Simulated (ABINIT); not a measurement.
Crystal: PtSe.

```
CELL_PARAMETERS angstrom
0.00000 3.03745 3.03745
3.03745 0.00000 3.03745
3.03745 3.03745 0.00000
ATOMIC_POSITIONS crystal
Pt 0.00000 0.00000 0.00000
Se 0.25000 0.25000 0.25000
```

The cell comes from a database or a generator and needn't be the stable form of this composition.

* Program: ABINIT 10.8.3 (patched build)
* Task: relaxation of cell and atoms
* Functional: PBEsol
* Potentials or basis: JTH PAW PBE v2.0
* Cutoff: 435 eV
* k mesh: 6 × 6 × 6
* Occupations: fermi-dirac, width 0.05 eV
* Spin: no spin polarisation

At the start: pressure -14.1 GPa; volume 28.02 Å³/atom.

Problem. Where does the relaxation end?

Solution. Over 7 steps the energy falls by 323.1 meV/atom and the volume is 22.28 Å³/atom (-20.5 %); space group F-43m (No. 216, to 0.05 Å).

The path:
```tsv
step	energy change (eV)	largest force (eV/Å)	pressure (GPa)	volume (Å³)
1	0.0000	0.0000	-14.08	56.05
2	-0.2004	0.0000	-12.85	53.67
3	-0.3297	0.0000	20.98	39.04
4	-0.6161	0.0000	-4.53	46.60
5	-0.6448	0.0000	-1.04	44.98
6	-0.6462	0.0000	0.09	44.52
7	-0.6462	0.0000	0.00	44.56
```

Final structure:
```xyz
2
Lattice="0.0000 2.8138 2.8138 2.8138 0.0000 2.8138 2.8138 2.8138 0.0000" Properties=species:S:1:pos:R:3 pbc="T T T"
Pt    0.0000    0.0000    0.0000
Se    1.4069    1.4069    1.4069
```

Caveat: the volume moved by over 15 %; the PAW data sets were made with another functional, which shifts forces and pressure a little; the atomic spheres overlap.

Timing: the PBEsol cell relaxation behind this (2 atoms in its input) took 80 s on one thread of AMD EPYC 9R45 (Zen 5). The command was `abinit run.abi > log 2>&1`. The host was shared with other jobs.
